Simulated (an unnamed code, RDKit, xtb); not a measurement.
**C6H11F: ranking a sample of isomers**

Which of a sample of isomers of C6H11F is the most stable in the gas at 298.15 K, and what are its properties? The sample is small against all isomers, and the most stable one of this formula need not be in it.

Plan: many cheap relaxations first (GFN2-xTB), then density-functional screening, relaxation at PBE-D3(BJ)/def2-SVP, vibrations (at GFN2-xTB) and a final energy. The numbers are computed, not measured.

## 1. Drawing up candidates

Isomers were taken from a list of plausible structures; this is a sample, not all of them. That gives 14 candidates.

| label | SMILES | spin |
| --- | --- | --- |
| c036 | CCC/C=C(/C)F | singlet |
| c068 | CC/C(C)=C(\C)F | singlet |
| c070 | CC/C=C(\F)CC | singlet |
| c105 | FCCC1CCC1 | singlet |
| c127 | C=CCC(C)(C)F | singlet |
| c222 | C[C@@H]1CC[C@@H](F)C1 | singlet |
| c429 | C=C(F)C(C)(C)C | singlet |
| c471 | CC[C@@H]1CC[C@@H]1F | singlet |
| c479 | C/C=C(/C)CCF | singlet |
| c546 | C[C@@H]1CCC[C@@H]1F | singlet |
| c548 | C=C(F)CC(C)C | singlet |
| c597 | CC[C@H]1C[C@H](F)C1 | singlet |
| c812 | C[C@@H]1C[C@H]1CCF | singlet |
| c908 | CC1(F)CCCC1 | singlet |

Candidates are built by distance geometry, with a force field where one applies, in up to four conformers (letters a to d).

## 2. First filter: tight binding

All 42 starts are relaxed the same way. One of them, c127b (taken from a list of plausible isomers, embedded by distance geometry and MMFF94), in full:

start.xyz

```xyz
18
c127b
C      1.538073     1.702735    -0.281727
C      0.791925     0.592121    -0.444769
C     -0.442102     0.477384    -1.330450
C     -1.717105     0.181683    -0.554018
C     -2.126481     1.341082     0.403347
C     -1.744501    -1.149602     0.176347
F     -2.730107     0.162720    -1.468146
H      2.430448     1.705928     0.355073
H      1.302207     2.574745    -0.771410
H      1.068584    -0.311404     0.128691
H     -0.262870    -0.350912    -2.003398
H     -0.534942     1.390222    -1.921380
H     -3.084735     1.142024     0.821571
H     -2.128980     2.266653    -0.142980
H     -1.452717     1.403795     1.221424
H     -1.073258    -1.142783     1.032833
H     -2.763440    -1.355250     0.577521
H     -1.534045    -1.959129    -0.487183
```

Started as:

```console
$ xtb start.xyz --gfn 2 --opt
```

Output, cut to the lines that bear on the results:

```text
* xtb version 6.7.1
[...]
          :  # basis functions                  39          :
[...]
          :  # electrons                        42          :
[...]
          :  Hamiltonian                  GFN2-xTB          :
[...]
          :  net charge                          0          :
          :  unpaired electrons                  0          :
[...]
   *** convergence criteria satisfied after 10 iterations ***
[...]
   *** GEOMETRY OPTIMIZATION CONVERGED AFTER 10 ITERATIONS ***
[...]
   *** convergence criteria satisfied after 3 iterations ***
[...]
         ::                     SUMMARY                     ::
         :::::::::::::::::::::::::::::::::::::::::::::::::::::
         :: total energy             -23.167238827908 Eh    ::
         :: gradient norm              0.000290764133 Eh/a0 ::
         :: HOMO-LUMO gap              5.326193793732 eV    ::
         ::.................................................::
         :: SCC energy               -23.475619688068 Eh    ::
         :: -> isotropic ES            0.019549395874 Eh    ::
         :: -> anisotropic ES          0.003547032682 Eh    ::
         :: -> anisotropic XC          0.008642035212 Eh    ::
         :: -> dispersion             -0.011132992474 Eh    ::
         :: repulsion energy           0.308380860160 Eh    ::
         :: add. restraining           0.000000000000 Eh    ::
         :: total charge               0.000000000000 e     ::
         :::::::::::::::::::::::::::::::::::::::::::::::::::::
[...]
        21        2.0000           -0.4067257             -11.0676 (HOMO)
        22                         -0.2109917              -5.7414 (LUMO)
[...]
          | TOTAL ENERGY              -23.167238827908 Eh   |
          | GRADIENT NORM               0.000290764133 Eh/α |
          | HOMO-LUMO GAP               5.326193793732 eV   |
           -------------------------------------------------
[...]
```

## 3. The minima found

42 of the 42 relaxations converged; 4 ended on a minimum already found. 38 distinct structures remain, the lowest 22 here:

| label | start | SMILES after | spin | energy (kcal/mol) |
| --- | --- | --- | --- | --- |
| c908b | drawn | CC1(F)CCCC1 | singlet | 0.0 |
| c222a | drawn | C[C@@H]1CC[C@@H](F)C1 | singlet | 0.4 |
| c908a | drawn | CC1(F)CCCC1 | singlet | 0.5 |
| c546a | drawn | C[C@@H]1CCC[C@@H]1F | singlet | 1.6 |
| c546b | drawn | C[C@@H]1CCC[C@@H]1F | singlet | 2.4 |
| c597b | drawn | CC[C@H]1C[C@H](F)C1 | singlet | 16.8 |
| c471b | drawn | CC[C@@H]1CC[C@@H]1F | singlet | 17.6 |
| c471a | drawn | CC[C@@H]1CC[C@@H]1F | singlet | 17.8 |
| c597c | drawn | CC[C@H]1C[C@H](F)C1 | singlet | 17.8 |
| c471d | drawn | CC[C@@H]1CC[C@@H]1F | singlet | 19.1 |
| c105a | drawn | FCCC1CCC1 | singlet | 19.6 |
| c105c | drawn | FCCC1CCC1 | singlet | 19.6 |
| c105d | drawn | FCCC1CCC1 | singlet | 21.2 |
| c068a | drawn | CC/C(C)=C(\C)F | singlet | 22.5 |
| c036b | drawn | CCC/C=C(/C)F | singlet | 24.7 |
| c036a | drawn | CCC/C=C(/C)F | singlet | 24.9 |
| c812a | drawn | C[C@@H]1C[C@H]1CCF | singlet | 25.0 |
| c812b | drawn | C[C@@H]1C[C@H]1CCF | singlet | 25.0 |
| c812c | drawn | C[C@@H]1C[C@H]1CCF | singlet | 25.4 |
| c429a | drawn | C=C(F)C(C)(C)C | singlet | 25.4 |
| c036c | drawn | CCC/C=C(/C)F | singlet | 25.4 |
| c070a | drawn | CC/C=C(\F)CC | singlet | 25.5 |

## 4. Second filter: single points

A choice of the minima (the low ones first, few conformers of a pattern, up to a cap) and the lowest that fell apart get a single point at r2SCAN-D4/def2-SVP on the tight-binding geometry, and one at HF/STO-3G for comparison. The lowest singlets are also tried as triplets at the same geometry (label ending in t). Within 30 kcal/mol but not screened, among others: c471d, c105d, c812c, c429a, c036c, c070a, c812d, c548a, c068b, c548c and 11 more. The first, c908b:

input.yaml

```yaml
crystal:
  periodic: [false, false, false]
  atoms:
    - {symbol: C, position_ang: [1.665918, -0.023752, -1.214683]}
    - {symbol: C, position_ang: [0.802760, -1.086293, -0.552918]}
    - {symbol: C, position_ang: [-0.675663, -0.990515, -0.934570]}
    - {symbol: C, position_ang: [-1.262191, 0.031275, 0.042970]}
    - {symbol: C, position_ang: [-0.331308, 0.033252, 1.273440]}
    - {symbol: C, position_ang: [0.776627, -0.980663, 0.973440]}
    - {symbol: F, position_ang: [1.306015, -2.330842, -0.929367]}
    - {symbol: H, position_ang: [2.699862, -0.135113, -0.895929]}
    - {symbol: H, position_ang: [1.311528, 0.964497, -0.939581]}
    - {symbol: H, position_ang: [1.624233, -0.131440, -2.296265]}
    - {symbol: H, position_ang: [-0.815959, -0.704663, -1.975692]}
    - {symbol: H, position_ang: [-1.126547, -1.972664, -0.785631]}
    - {symbol: H, position_ang: [-1.286861, 1.020320, -0.414867]}
    - {symbol: H, position_ang: [-2.284312, -0.228985, 0.313542]}
    - {symbol: H, position_ang: [-0.867773, -0.234053, 2.182422]}
    - {symbol: H, position_ang: [0.094739, 1.025031, 1.424871]}
    - {symbol: H, position_ang: [0.522024, -1.962580, 1.374822]}
    - {symbol: H, position_ang: [1.740539, -0.683705, 1.383033]}
basis:
  gaussian:
    orbitals: def2-SVP
hamiltonian:
  xc: {name: r2SCAN}
  dispersion: d4
scf:
  lower_state_search: off
```

Started as:

```console
$ dft run input.yaml --threads 4 --pin off --max-ram 7830MiB --events-out events.jsonl --progress --plain --runs-dir runs
```

Output, cut to the lines that bear on the results:

```text
Warning: RAYON_NUM_THREADS=4 ignored (pool sized by the plan → 4); use --threads N
Functional definition: r2SCAN
  name "r2SCAN"
[...]
1734 factors; their error is unknown
[...]
mean field -9106.84488921 eV, -334.6703768371 hartree, gradient 5.5e-6 eV, S^2 0.000000; 0 other end points of the search recorded, 0 dependent functions left out
reference -9106.84489998 eV, -334.6703772331 hartree; 28, 28 occupied and 125, 125 virtual orbitals, 1734 factors
Total energy: -9106.95346227 eV, -334.6743668236 hartree
Checks for a lower state left out: stability, starts, cluster_reference, orbital_swaps, neighbouring_geometries, increment
```

Wall time 2.1 s (4 threads of Arm Neoverse V1, shared host); peak memory 0.21 GiB.

Relative energies in kcal/mol, each column from its lowest structure that stays in one piece:

| label | SMILES | spin | GFN2-xTB | HF/STO-3G | r2SCAN-D4/def2-SVP |
| --- | --- | --- | --- | --- | --- |
| c908a | CC1(F)CCCC1 | singlet | 0.5 | 0.0 | 0.0 |
| c908b | CC1(F)CCCC1 | singlet | 0.0 | 0.5 | 1.2 |
| c546a | C[C@@H]1CCC[C@@H]1F | singlet | 1.6 | 1.6 | 3.0 |
| c222a | C[C@@H]1CC[C@@H](F)C1 | singlet | 0.4 | 1.2 | 3.7 |
| c546b | C[C@@H]1CCC[C@@H]1F | singlet | 2.4 | 2.6 | 4.6 |
| c068a | CC/C(C)=C(\C)F | singlet | 22.5 | 38.7 | 16.2 |
| c036b | CCC/C=C(/C)F | singlet | 24.7 | 39.3 | 17.0 |
| c036a | CCC/C=C(/C)F | singlet | 24.9 | 38.9 | 17.2 |
| c471a | CC[C@@H]1CC[C@@H]1F | singlet | 17.8 | 24.1 | 23.3 |
| c471b | CC[C@@H]1CC[C@@H]1F | singlet | 17.6 | 24.2 | 23.5 |
| c597b | CC[C@H]1C[C@H](F)C1 | singlet | 16.8 | 24.2 | 24.3 |
| c597c | CC[C@H]1C[C@H](F)C1 | singlet | 17.8 | 25.7 | 24.9 |
| c812a | C[C@@H]1C[C@H]1CCF | singlet | 25.0 | 43.7 | 27.0 |
| c812b | C[C@@H]1C[C@H]1CCF | singlet | 25.0 | 43.7 | 27.0 |
| c105a | FCCC1CCC1 | singlet | 19.6 | 28.9 | 28.5 |
| c105c | FCCC1CCC1 | singlet | 19.6 | 28.8 | 29.2 |
| c908at | CC1(F)CCCC1 | triplet | – | – | 188.7 |
| c546at | C[C@@H]1CCC[C@@H]1F | triplet | – | – | 194.2 |

## 5. Refinement at PBE-D3(BJ)/def2-SVP

5 candidates are relaxed at PBE-D3(BJ)/def2-SVP (chosen among the lowest in one piece, one conformer a pattern). The first, c908a:

input.yaml

```yaml
basis:
  gaussian:
    orbitals: def2-SVP
crystal:
  periodic: [false, false, false]
  atoms:
    - {symbol: C, position_ang: [-0.953090, 1.002695, 0.847567]}
    - {symbol: C, position_ang: [-0.693086, 0.268761, -0.457689]}
    - {symbol: C, position_ang: [-0.251159, 1.159838, -1.618217]}
    - {symbol: C, position_ang: [0.379742, 0.201608, -2.636443]}
    - {symbol: C, position_ang: [0.788677, -1.059367, -1.848827]}
    - {symbol: C, position_ang: [0.400116, -0.797498, -0.388467]}
    - {symbol: F, position_ang: [-1.888469, -0.357439, -0.821363]}
    - {symbol: H, position_ang: [-1.266306, 0.295168, 1.611968]}
    - {symbol: H, position_ang: [-1.745274, 1.734437, 0.707528]}
    - {symbol: H, position_ang: [-0.053071, 1.511308, 1.180440]}
    - {symbol: H, position_ang: [0.482832, 1.875664, -1.248112]}
    - {symbol: H, position_ang: [-1.094491, 1.709239, -2.033222]}
    - {symbol: H, position_ang: [1.233490, 0.662538, -3.131246]}
    - {symbol: H, position_ang: [-0.349643, -0.058110, -3.402755]}
    - {symbol: H, position_ang: [1.854223, -1.265360, -1.940188]}
    - {symbol: H, position_ang: [0.247174, -1.925960, -2.225902]}
    - {symbol: H, position_ang: [1.242889, -0.396009, 0.174064]}
    - {symbol: H, position_ang: [0.041196, -1.694687, 0.112404]}
total_charge: 0
hamiltonian:
  xc: pbe
  dispersion: d3bj
scf:
  lower_state_search: "off"
relax:
  f_tol: 0.006
```

Started as:

```console
$ dft run input.yaml --threads 4 --pin off --max-ram 7830MiB --events-out events.jsonl --progress --plain --runs-dir runs
```

Output:

```text
Warning: RAYON_NUM_THREADS=4 ignored (pool sized by the plan → 4); use --threads N
The last accepted step is kept in runs//last_step.txt (removed where the run ends without a failure and the disk answers)
Functional definition: PBE
  name "PBE"
  parameter kappa = 0.804
  parameter beta = 0.06672455060314922
  exchange = pbe_x(kappa = kappa, mu = beta*pi^2/3)
  correlation = pbe_c(beta = beta)
these checks for a lower state are left out or cut short: stability, starts, cluster_reference, orbital_swaps, neighbouring_geometries, increment
1734 factors; their error is unknown
mean field evaluation 1: about -9085.2645 eV, gradient 7.7e1 eV
mean field evaluation 2: about -9065.0313 eV, gradient 1.2e2 eV
mean field evaluation 4: about -9100.4853 eV, gradient 7.4e0 eV
mean field evaluation 8: about -9100.5979 eV, gradient 1.5e-1 eV
mean field evaluation 16: about -9100.5012 eV, gradient 4.8e-4 eV
mean field -9100.50119585 eV, -334.4372504063 hartree, gradient 3.0e-6 eV, S^2 0.000000; 0 other end points of the search recorded, 0 dependent functions left out
the calculation of the forces begins
reference -9100.50123073 eV, -334.4372516879 hartree; 28, 28 occupied and 125, 125 virtual orbitals, 1734 factors
relax step   1: F+E_penalty+E_count = -9100.92428625 eV  Δ(F+E_penalty+E_count) = +0.000e0 eV  max|allowed force component| = 5.950e-1 eV/Å  Δτ_max = 0.0000 Å  (19 SCF iters, accepted)
these checks for a lower state are left out or cut short: stability, starts, cluster_reference, orbital_swaps, neighbouring_geometries, increment
1734 factors; their error is unknown
mean field -9100.59646955 eV, -334.4407516502 hartree, gradient 2.4e-6 eV, S^2 0.000000; 0 other end points of the search recorded, 0 dependent functions left out
the calculation of the forces begins
reference -9100.59650472 eV, -334.4407529427 hartree; 28, 28 occupied and 125, 125 virtual orbitals, 1734 factors
relax step   2: F+E_penalty+E_count = -9101.01656338 eV  Δ(F+E_penalty+E_count) = -9.228e-2 eV  max|allowed force component| = 2.564e-1 eV/Å  Δτ_max = 0.0446 Å  (19 SCF iters, accepted)
these checks for a lower state are left out or cut short: stability, starts, cluster_reference, orbital_swaps, neighbouring_geometries, increment
1734 factors; their error is unknown
mean field evaluation 32: about -9100.6995 eV, gradient 1.9e-2 eV
mean field -9100.61060930 eV, -334.4412712764 hartree, gradient 2.4e-6 eV, S^2 0.000000; 0 other end points of the search recorded, 0 dependent functions left out
the calculation of the forces begins
reference -9100.61064460 eV, -334.4412725735 hartree; 28, 28 occupied and 125, 125 virtual orbitals, 1734 factors
relax step   3: F+E_penalty+E_count = -9101.02970539 eV  Δ(F+E_penalty+E_count) = -1.314e-2 eV  max|allowed force component| = 1.274e-1 eV/Å  Δτ_max = 0.0482 Å  (19 SCF iters, accepted)
[... from here on, the SCF cycles and remarks between the steps are left out ...]
relax step   4: F+E_penalty+E_count = -9101.03083812 eV  Δ(F+E_penalty+E_count) = -1.133e-3 eV  max|allowed force component| = 9.838e-2 eV/Å  Δτ_max = 0.0352 Å  (19 SCF iters, accepted)
relax step   5: F+E_penalty+E_count = -9101.03174510 eV  Δ(F+E_penalty+E_count) = -9.070e-4 eV  max|allowed force component| = 3.311e-2 eV/Å  Δτ_max = 0.0115 Å  (20 SCF iters, accepted)
relax step   6: F+E_penalty+E_count = -9101.03189593 eV  Δ(F+E_penalty+E_count) = -1.508e-4 eV  max|allowed force component| = 2.501e-2 eV/Å  Δτ_max = 0.0079 Å  (21 SCF iters, accepted)
relax step   7: F+E_penalty+E_count = -9101.03193755 eV  Δ(F+E_penalty+E_count) = -4.162e-5 eV  max|allowed force component| = 6.238e-3 eV/Å  Δτ_max = 0.0073 Å  (20 SCF iters, accepted)
relax step   8: F+E_penalty+E_count = -9101.03198672 eV  Δ(F+E_penalty+E_count) = -4.916e-5 eV  max|allowed force component| = 3.622e-2 eV/Å  Δτ_max = 0.0152 Å  (20 SCF iters, accepted)
relax step   9: F+E_penalty+E_count = -9101.03115543 eV  Δ(F+E_penalty+E_count) = +8.313e-4 eV  max|allowed force component| = 1.954e-1 eV/Å  Δτ_max = 0.1014 Å  (18 SCF iters, rejected (line search))
relax step  10: F+E_penalty+E_count = -9101.03212639 eV  Δ(F+E_penalty+E_count) = -1.397e-4 eV  max|allowed force component| = 6.954e-2 eV/Å  Δτ_max = 0.0302 Å  (19 SCF iters, accepted)
relax step  11: F+E_penalty+E_count = -9101.03227678 eV  Δ(F+E_penalty+E_count) = -1.504e-4 eV  max|allowed force component| = 8.919e-2 eV/Å  Δτ_max = 0.0278 Å  (19 SCF iters, accepted)
relax step  12: F+E_penalty+E_count = -9101.03223607 eV  Δ(F+E_penalty+E_count) = +4.071e-5 eV  max|allowed force component| = 1.109e-1 eV/Å  Δτ_max = 0.0695 Å  (18 SCF iters, rejected (line search))
relax step  13: F+E_penalty+E_count = -9101.03270646 eV  Δ(F+E_penalty+E_count) = -4.297e-4 eV  max|allowed force component| = 6.586e-2 eV/Å  Δτ_max = 0.0335 Å  (19 SCF iters, accepted)
relax step  14: F+E_penalty+E_count = -9101.03352752 eV  Δ(F+E_penalty+E_count) = -8.211e-4 eV  max|allowed force component| = 8.114e-2 eV/Å  Δτ_max = 0.0733 Å  (18 SCF iters, accepted)
relax step  15: F+E_penalty+E_count = -9101.03419519 eV  Δ(F+E_penalty+E_count) = -6.677e-4 eV  max|allowed force component| = 1.304e-1 eV/Å  Δτ_max = 0.0495 Å  (19 SCF iters, accepted)
relax step  16: F+E_penalty+E_count = -9101.03522934 eV  Δ(F+E_penalty+E_count) = -1.034e-3 eV  max|allowed force component| = 1.532e-1 eV/Å  Δτ_max = 0.0640 Å  (18 SCF iters, accepted)
relax step  17: F+E_penalty+E_count = -9101.03664533 eV  Δ(F+E_penalty+E_count) = -1.416e-3 eV  max|allowed force component| = 2.076e-1 eV/Å  Δτ_max = 0.0708 Å  (18 SCF iters, accepted)
relax step  18: F+E_penalty+E_count = -9101.03832825 eV  Δ(F+E_penalty+E_count) = -1.683e-3 eV  max|allowed force component| = 1.921e-1 eV/Å  Δτ_max = 0.0663 Å  (18 SCF iters, accepted)
relax step  19: F+E_penalty+E_count = -9101.04035547 eV  Δ(F+E_penalty+E_count) = -2.027e-3 eV  max|allowed force component| = 2.123e-1 eV/Å  Δτ_max = 0.0714 Å  (18 SCF iters, accepted)
relax step  20: F+E_penalty+E_count = -9101.04232997 eV  Δ(F+E_penalty+E_count) = -1.974e-3 eV  max|allowed force component| = 1.844e-1 eV/Å  Δτ_max = 0.0675 Å  (18 SCF iters, accepted)
relax step  21: F+E_penalty+E_count = -9101.04416947 eV  Δ(F+E_penalty+E_count) = -1.840e-3 eV  max|allowed force component| = 1.649e-1 eV/Å  Δτ_max = 0.0667 Å  (18 SCF iters, accepted)
relax step  22: F+E_penalty+E_count = -9101.04577590 eV  Δ(F+E_penalty+E_count) = -1.606e-3 eV  max|allowed force component| = 1.160e-1 eV/Å  Δτ_max = 0.0535 Å  (19 SCF iters, accepted)
relax step  23: F+E_penalty+E_count = -9101.04691407 eV  Δ(F+E_penalty+E_count) = -1.138e-3 eV  max|allowed force component| = 3.685e-2 eV/Å  Δτ_max = 0.0402 Å  (19 SCF iters, accepted)
relax step  24: F+E_penalty+E_count = -9101.04704810 eV  Δ(F+E_penalty+E_count) = -1.340e-4 eV  max|allowed force component| = 3.439e-2 eV/Å  Δτ_max = 0.0210 Å  (20 SCF iters, accepted)
relax step  25: F+E_penalty+E_count = -9101.04714882 eV  Δ(F+E_penalty+E_count) = -1.007e-4 eV  max|allowed force component| = 6.437e-3 eV/Å  Δτ_max = 0.0060 Å  (21 SCF iters, accepted)
these checks for a lower state are left out or cut short: stability, starts, cluster_reference, orbital_swaps, neighbouring_geometries, increment
1734 factors; their error is unknown
mean field evaluation 192: about -9100.7196 eV, gradient 4.6e-1 eV
mean field -9100.62685611 eV, -334.4418683358 hartree, gradient 2.5e-6 eV, S^2 0.000000; 0 other end points of the search recorded, 0 dependent functions left out
the calculation of the forces begins
reference -9100.62689115 eV, -334.4418696232 hartree; 28, 28 occupied and 125, 125 virtual orbitals, 1734 factors
relax step  26: F+E_penalty+E_count = -9101.04715590 eV  Δ(F+E_penalty+E_count) = -7.080e-6 eV  max|allowed force component| = 2.972e-3 eV/Å  Δτ_max = 0.0044 Å  (21 SCF iters, accepted)
Total energy: -9101.04719093 eV, -334.4573153553 hartree
Atom 0 at    -0.890640     1.017654     0.864619 Å, force    -0.000074     0.000616     0.000286 eV/Å
Atom 1 at    -0.681467     0.245094    -0.426265 Å, force    -0.002401    -0.001512    -0.000376 eV/Å
Atom 2 at    -0.396367     1.105045    -1.681120 Å, force    -0.000158     0.000556     0.000327 eV/Å
Atom 3 at     0.570685     0.275238    -2.567713 Å, force    -0.001034     0.000072    -0.000603 eV/Å
Atom 4 at     0.635678    -1.114934    -1.901151 Å, force     0.001075    -0.001133     0.000947 eV/Å
Atom 5 at     0.449147    -0.793114    -0.413716 Å, force    -0.000080    -0.000346    -0.000631 eV/Å
Atom 6 at    -1.879994    -0.473836    -0.676938 Å, force     0.002972     0.001951     0.000738 eV/Å
Atom 7 at    -1.126056     0.323199     1.695242 Å, force     0.000055    -0.000011     0.000111 eV/Å
Atom 8 at    -1.735262     1.726978     0.756547 Å, force    -0.000077     0.000139     0.000235 eV/Å
Atom 9 at     0.017503     1.592737     1.133274 Å, force    -0.000211    -0.000269    -0.000155 eV/Å
Atom 10 at     0.040688     2.082913    -1.395851 Å, force    -0.000731    -0.000230    -0.000158 eV/Å
Atom 11 at    -1.365905     1.312387    -2.174887 Å, force     0.000541     0.000238    -0.000305 eV/Å
Atom 12 at     1.579592     0.738294    -2.564640 Å, force    -0.000372    -0.000003    -0.000154 eV/Å
Atom 13 at     0.248113     0.225455    -3.626344 Å, force     0.000575     0.000441     0.000130 eV/Å
Atom 14 at     1.570106    -1.666312    -2.125417 Å, force     0.000095    -0.000228    -0.000030 eV/Å
Atom 15 at    -0.215804    -1.740664    -2.238479 Å, force     0.000287     0.000207     0.000105 eV/Å
Atom 16 at     1.367877    -0.326087     0.003644 Å, force    -0.000445    -0.000305    -0.000380 eV/Å
Atom 17 at     0.187856    -1.663219     0.220738 Å, force    -0.000016    -0.000184    -0.000088 eV/Å
Dipole moment:     0.282883     0.162803     0.043855 e Å
Checks for a lower state left out: stability, starts, cluster_reference, orbital_swaps, neighbouring_geometries, increment
```

Wall time 38 s (4 threads of Arm Neoverse V1, shared host); peak memory 0.21 GiB.

Energy change by step (eV): 0.0000, -0.0923, -0.1054, -0.1066, -0.1075, -0.1076, -0.1077, -0.1077, -0.1069, -0.1078, -0.1080, -0.1079, -0.1084, -0.1092, -0.1099, -0.1109, -0.1124, -0.1140, -0.1161, -0.1180, -0.1199, -0.1215, -0.1226, -0.1228, -0.1229, -0.1229.

After the run. Some bond lengths: C1–C2 1.519 Å, C2–C3 1.548 Å, C3–C4 1.552 Å, C4–C5 1.543 Å, C2–C6 1.535 Å, C5–C6 1.533 Å, C2–F7 1.420 Å, C1–H8 1.108 Å, C1–H9 1.108 Å, C1–H10 1.108 Å, C3–H11 1.108 Å, C3–H12 1.108 Å, C4–H13 1.110 Å, C4–H14 1.108 Å, C5–H15 1.108 Å, C5–H16 1.109 Å. Some angles: C1–C2–C3 115.6°, C1–C2–C6 116.0°, C1–C2–F7 106.9°, C3–C2–C6 104.3°, C3–C2–F7 107.1°, C6–C2–F7 106.3°, C2–C3–C4 106.3°, C3–C4–C5 105.1°, C4–C5–C6 103.0°, C2–C6–C5 102.9°.

(Continued in part 2 of 2.)
